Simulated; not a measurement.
# Li+ + FNa (NaLiF+): an exchange reaction of three atoms

How does the energy of Li+ + FNa (the system Li + FNa), charge +1 change over two coordinates at once? A grid of runs gives the map.

Program: an electronic-structure code. Level of theory: RKS PBE0-D4/def2-SVPD. These are calculated values, not measurements.

### Step 1. The part Li+ alone, at the geometry typed

input.yaml

```yaml
crystal:
  periodic: [false, false, false]
  atoms:
    - { symbol: Li, position_ang: [0.0, 0.0, 0.0] }
total_charge: 1
basis:
  gaussian: { orbitals: def2-SVPD }
hamiltonian:
  xc: pbe0
```

Started as:

```console
$ dft run input.yaml --threads 1 --pin off --max-ram 2560MiB --backend cpu --events-out ev --progress --plain --runs-dir out
```

Output:

```text
Warning: RAYON_NUM_THREADS=1 ignored (pool sized by the plan → 1); use --threads N
Engine: dft, aarch64-unknown-linux-gnu
Functional definition: PBE0
  parameter a = 0.25
  parameter kappa = 0.804
  parameter beta = 0.06672455060314922
  exchange = (1 - a)*pbe_x(kappa = kappa, mu = beta*pi^2/3) + a*exact_x
  correlation = pbe_c(beta = beta)
50 factors; integrals over basis functions are off by at most 2.4e-5 eV
mean field evaluation 1: about -197.5067 eV, gradient 1.5e-2 eV
mean field evaluation 2: about -197.5067 eV, gradient 1.5e-2 eV
mean field evaluation 4: about -197.5067 eV, gradient 2.7e-4 eV
mean field -197.50672058 eV, -7.2582381065 hartree, gradient 9.6e-7 eV, S^2 0.000000; 0 other end points of the search recorded, 0 dependent functions left out
reference -197.50673395 eV, -7.2582385978 hartree; 1, 1 occupied and 11, 11 virtual orbitals, 50 factors
Total energy: -197.50673395 eV, -7.2582385978 hartree
```

Wall time 0.1 s (1 thread of Arm Neoverse V2, shared host); peak memory 0.058 GiB.

### Step 2. Reference run: NaF, relaxed

input.yaml

```yaml
crystal:
  periodic: [false, false, false]
  atoms:
    - { symbol: F, position_ang: [0.0, 0.0, 0.0] }
    - { symbol: Na, position_ang: [2.26, 0.0, 0.0] }
basis:
  gaussian: { orbitals: def2-SVPD }
hamiltonian:
  xc: pbe0
  dispersion: d4
output:
  forces: true
relax:
  f_tol: 0.003
  max_steps: 120
```

Started as:

```console
$ dft run input.yaml --threads 1 --pin off --max-ram 2560MiB --backend cpu --events-out ev --progress --plain --runs-dir out
```

Output, shortened:

```text
Warning: RAYON_NUM_THREADS=1 ignored (pool sized by the plan → 1); use --threads N
[...]
[... 1 set-up line as earlier in the session ...]
[...]
396 factors; integrals over basis functions are off by at most 2.3e-4 eV
[...]
mean field -7124.97514224 eV, -261.8380069957 hartree, gradient 2.4e-5 eV, S^2 0.000000; 0 other end points of the search recorded, 0 dependent functions left out
[...]
reference -7124.97517220 eV, -261.8380080969 hartree; 10, 10 occupied and 31, 31 virtual orbitals, 396 factors
relax step   1: F+E_penalty+E_count = -7124.98299450 eV  Δ(F+E_penalty+E_count) = +0.000e0 eV  max|allowed force component| = 1.673e0 eV/Å  Δτ_max = 0.0000 Å  (22 SCF iters, accepted)
[...]
relax step   3: F+E_penalty+E_count = -7125.32019558 eV  Δ(F+E_penalty+E_count) = -2.037e-2 eV  max|allowed force component| = 3.595e-1 eV/Å  Δτ_max = 0.0522 Å  (21 SCF iters, accepted)
[...]
relax step   4: F+E_penalty+E_count = -7125.32561018 eV  Δ(F+E_penalty+E_count) = -5.415e-3 eV  max|allowed force component| = 2.614e-3 eV/Å  Δτ_max = 0.0153 Å  (26 SCF iters, accepted)
396 factors; integrals over basis functions are off by at most 1.3e-4 eV
mean field -7125.31798764 eV, -261.8506063317 hartree, gradient 2.9e-6 eV, S^2 0.000000; 1 other end points of the search recorded, 0 dependent functions left out
[...]
reference -7125.31802182 eV, -261.8506075878 hartree; 10, 10 occupied and 31, 31 virtual orbitals, 396 factors
Total energy: -7125.32564436 eV, -261.8508877110 hartree
Atom 0 at     0.160205    -0.000000     0.000000 Å, force    -0.002614    -0.000000    -0.000000 eV/Å
Atom 1 at     2.099795     0.000000    -0.000000 Å, force     0.002614     0.000000     0.000000 eV/Å
Dipole moment:     1.721555    -0.000000     0.000000 e Å
```

Wall time 2.8 s (1 thread of Arm Neoverse V2, shared host); peak memory 0.089 GiB.

The steps of the relaxation:

| step | energy from step 1 (eV) | largest force component (eV/Å) |
| --- | --- | --- |
| 1 | 0.0000 | 1.6728 |
| 2 | -0.3168 | 0.6625 |
| 3 | -0.3372 | 0.3595 |
| 4 | -0.3426 | 0.0026 |

The bond:

| bond | before (Å) | after (Å) | change (Å) |
| --- | --- | --- | --- |
| F1–Na2 | 2.260 | 1.940 | -0.320 |

### Step 3. Setting up the map

- distance Li1–F2: 17 values from 1.504 to 3.904 Å
- distance F2–Na3: 17 values from 1.808 to 4.208 Å

Nothing else is relaxed (the angle Li1–F2–Na3 is fixed at 180 degrees). Energies count from Li with charge +1 far from the relaxed FNa (each part in its own basis). Points are written as (first, second).

Of the runs on the grid, 3 are shown in the steps below; the others differ only in the two coordinates.

### Step 4. The run at (2.175 Å, 3.826 Å)

input.yaml

```yaml
crystal:
  periodic: [false, false, false]
  atoms:
    - { symbol: Li, position_ang: [-2.175, 0.0, 0.0] }
    - { symbol: F, position_ang: [0.0, 0.0, 0.0] }
    - { symbol: Na, position_ang: [3.826, 0.0, 0.0] }
total_charge: 1
basis:
  gaussian: { orbitals: def2-SVPD }
hamiltonian:
  xc: pbe0
  dispersion: d4
output:
  forces: true
```

Started as:

```console
$ dft run input.yaml --threads 1 --pin off --max-ram 2560MiB --backend cpu --events-out ev --progress --plain --runs-dir out
```

Output, shortened:

```text
Warning: RAYON_NUM_THREADS=1 ignored (pool sized by the plan → 1); use --threads N
[...]
[... 1 set-up line as earlier in the session ...]
[...]
547 factors; integrals over basis functions are off by at most 4.6e-4 eV
[...]
mean field -7324.16313382 eV, -269.1580306718 hartree, gradient 1.9e-5 eV, S^2 0.000000; 0 other end points of the search recorded, 0 dependent functions left out
[...]
reference -7324.16317035 eV, -269.1580320144 hartree; 11, 11 occupied and 42, 42 virtual orbitals, 547 factors
Total energy: -7324.19047804 eV, -269.1590355532 hartree
Atom 0 at    -2.175000     0.000000     0.000000 Å, force     2.106879     0.000000    -0.000000 eV/Å
Atom 1 at     0.000000     0.000000     0.000000 Å, force    -1.566253    -0.000000     0.000000 eV/Å
Atom 2 at     3.826000     0.000000     0.000000 Å, force    -0.540626     0.000000     0.000000 eV/Å
Dipole moment:     0.268929    -0.000000     0.000000 e Å
```

Run time: 0.89 s. Hardware: 1 thread of Arm Neoverse V2, shared host; peak memory 0.092 GiB.

On the map this point reads −131 kJ/mol.

### Step 5. Point (1.665 Å, 2.080 Å)

input.yaml

```yaml
crystal:
  periodic: [false, false, false]
  atoms:
    - { symbol: Li, position_ang: [-1.665, 0.0, 0.0] }
    - { symbol: F, position_ang: [0.0, 0.0, 0.0] }
    - { symbol: Na, position_ang: [2.08, 0.0, 0.0] }
total_charge: 1
basis:
  gaussian: { orbitals: def2-SVPD }
hamiltonian:
  xc: pbe0
  dispersion: d4
output:
  forces: true
```

Started as:

```console
$ dft run input.yaml --threads 1 --pin off --max-ram 2560MiB --backend cpu --events-out ev --progress --plain --runs-dir out
```

Output, shortened:

```text
Warning: RAYON_NUM_THREADS=1 ignored (pool sized by the plan → 1); use --threads N
[...]
[... 1 set-up line as earlier in the session ...]
[...]
547 factors; integrals over basis functions are off by at most 7.4e-4 eV
[...]
mean field -7326.35155800 eV, -269.2384537769 hartree, gradient 5.6e-6 eV, S^2 0.000000; 0 other end points of the search recorded, 0 dependent functions left out
[...]
reference -7326.35158918 eV, -269.2384549228 hartree; 11, 11 occupied and 42, 42 virtual orbitals, 547 factors
Total energy: -7326.36693764 eV, -269.2390189682 hartree
Atom 0 at    -1.665000     0.000000     0.000000 Å, force     0.206224     0.000000     0.000000 eV/Å
Atom 1 at     0.000000     0.000000     0.000000 Å, force     0.015461    -0.000000    -0.000000 eV/Å
Atom 2 at     2.080000     0.000000     0.000000 Å, force    -0.221685     0.000000     0.000000 eV/Å
Dipole moment:    -0.298879     0.000000     0.000000 e Å
```

Wall time 0.94 s (1 thread of Arm Neoverse V2, shared host); peak memory 0.092 GiB.

On the map this point reads −341 kJ/mol.

### Step 6. The run at (3.904 Å, 4.015 Å)

input.yaml

```yaml
crystal:
  periodic: [false, false, false]
  atoms:
    - { symbol: Li, position_ang: [-3.904, 0.0, 0.0] }
    - { symbol: F, position_ang: [0.0, 0.0, 0.0] }
    - { symbol: Na, position_ang: [4.015, 0.0, 0.0] }
total_charge: 1
basis:
  gaussian: { orbitals: def2-SVPD }
hamiltonian:
  xc: pbe0
  dispersion: d4
output:
  forces: true
```

Started as:

```console
$ dft run input.yaml --threads 1 --pin off --max-ram 2560MiB --backend cpu --events-out ev --progress --plain --runs-dir out
```

Output, shortened:

```text
Warning: RAYON_NUM_THREADS=1 ignored (pool sized by the plan → 1); use --threads N
[...]
[... 1 set-up line as earlier in the session ...]
[...]
547 factors; integrals over basis functions are off by at most 4.6e-4 eV
[...]
mean field -7321.71375429 eV, -269.0680176344 hartree, gradient 4.2e-5 eV, S^2 0.000000; 0 other end points of the search recorded, 0 dependent functions left out
[...]
reference -7321.71380601 eV, -269.0680195352 hartree; 11, 11 occupied and 42, 42 virtual orbitals, 547 factors
Total energy: -7321.73803954 eV, -269.0689101007 hartree
Atom 0 at    -3.904000     0.000000     0.000000 Å, force     0.742800    -0.000000    -0.000000 eV/Å
Atom 1 at     0.000000     0.000000     0.000000 Å, force    -0.063495    -0.000000     0.000000 eV/Å
Atom 2 at     4.015000     0.000000     0.000000 Å, force    -0.679305    -0.000000    -0.000000 eV/Å
Dipole moment:    -1.282224     0.000000     0.000000 e Å
```

Run time: 0.87 s. Hardware: 1 thread of Arm Neoverse V2, shared host; peak memory 0.091 GiB.

That is 106 kJ/mol from the zero.

### Step 7. All points together

289 points were computed. Energies in kJ/mol, from Li with charge +1 far from the relaxed FNa (each part in its own basis); the table lists every other line.

```
distance F2–Na3 (Å) ↓, distance Li1–F2 (Å) →  1.504  1.665  1.900  2.175  2.479  2.807  3.155  3.522  3.904
                                       4.208   −199   −204   −170   −113    −54      1     47     86    118
                                       3.826   −213   −219   −186   −131    −73    −20     25     62     92
                                       3.459   −231   −238   −207   −153    −97    −46     −2     33     62
                                       3.111   −252   −261   −231   −179   −126    −76    −35     −1     27
                                       2.783   −277   −287   −259   −209   −159   −111    −72    −39    −14
                                       2.479   −301   −313   −287   −240   −191   −146   −109    −79    −55
                                       2.204   −323   −335   −312   −267   −220   −178   −142   −114    −92
                                       1.969   −326   −340   −318   −275   −231   −190   −156   −129   −108
                                       1.808   −301   −316   −296   −254   −212   −172   −139   −112    −92
```

The largest force on an atom (eV/Å) at each point:

| distance F2–Na3 (Å) ↓, distance Li1–F2 (Å) → | 1.504 | 1.665 | 1.900 | 2.175 | 2.479 | 2.807 | 3.155 | 3.522 | 3.904 |
| --- | --- | --- | --- | --- | --- | --- | --- | --- | --- |
| 4.208 | 2.07 | 0.72 | 1.99 | 2.16 | 1.89 | 1.56 | 1.23 | 0.96 | 0.76 |
| 3.826 | 2.22 | 0.67 | 1.94 | 2.11 | 1.84 | 1.51 | 1.19 | 0.93 | 0.76 |
| 3.459 | 2.41 | 0.60 | 1.87 | 2.04 | 1.78 | 1.46 | 1.14 | 0.91 | 0.96 |
| 3.111 | 2.64 | 0.76 | 1.80 | 1.96 | 1.71 | 1.40 | 1.09 | 1.12 | 1.17 |
| 2.783 | 2.84 | 0.88 | 1.72 | 1.87 | 1.63 | 1.34 | 1.24 | 1.30 | 1.36 |
| 2.479 | 2.99 | 0.92 | 1.62 | 1.80 | 1.56 | 1.27 | 1.31 | 1.39 | 1.45 |
| 2.204 | 2.83 | 0.67 | 1.53 | 1.72 | 1.49 | 1.20 | 1.09 | 1.15 | 1.20 |
| 1.969 | 2.32 | 0.71 | 1.92 | 2.02 | 1.69 | 1.35 | 1.01 | 0.75 | 0.55 |
| 1.808 | 2.87 | 2.86 | 4.07 | 4.19 | 3.86 | 3.54 | 3.22 | 2.97 | 2.78 |

### Step 8. Outcome

| quantity | value |
| --- | --- |
| lowest point | (1.665 Å, 2.080 Å), −341 kJ/mol |
| highest computed point | (3.904 Å, 4.208 Å), 459 kJ/mol above the lowest |
| largest force on an atom (eV/Å) | 0.22 at (1.665 Å, 2.080 Å) to 4.23 at (2.033 Å, 1.808 Å); 0.22 at the lowest point |
| time for the whole task | 5.7 min on 1 thread, shared host |

**Reading.** The lowest computed point is at (1.665 Å, 2.080 Å), −341 kJ/mol from Li with charge +1 far from the relaxed FNa (each part in its own basis). No other kind of well shows on this grid. The highest computed point, (3.904 Å, 4.208 Å), lies 459 kJ/mol above the lowest. Round the minimum the two coordinates are nearly uncoupled. 
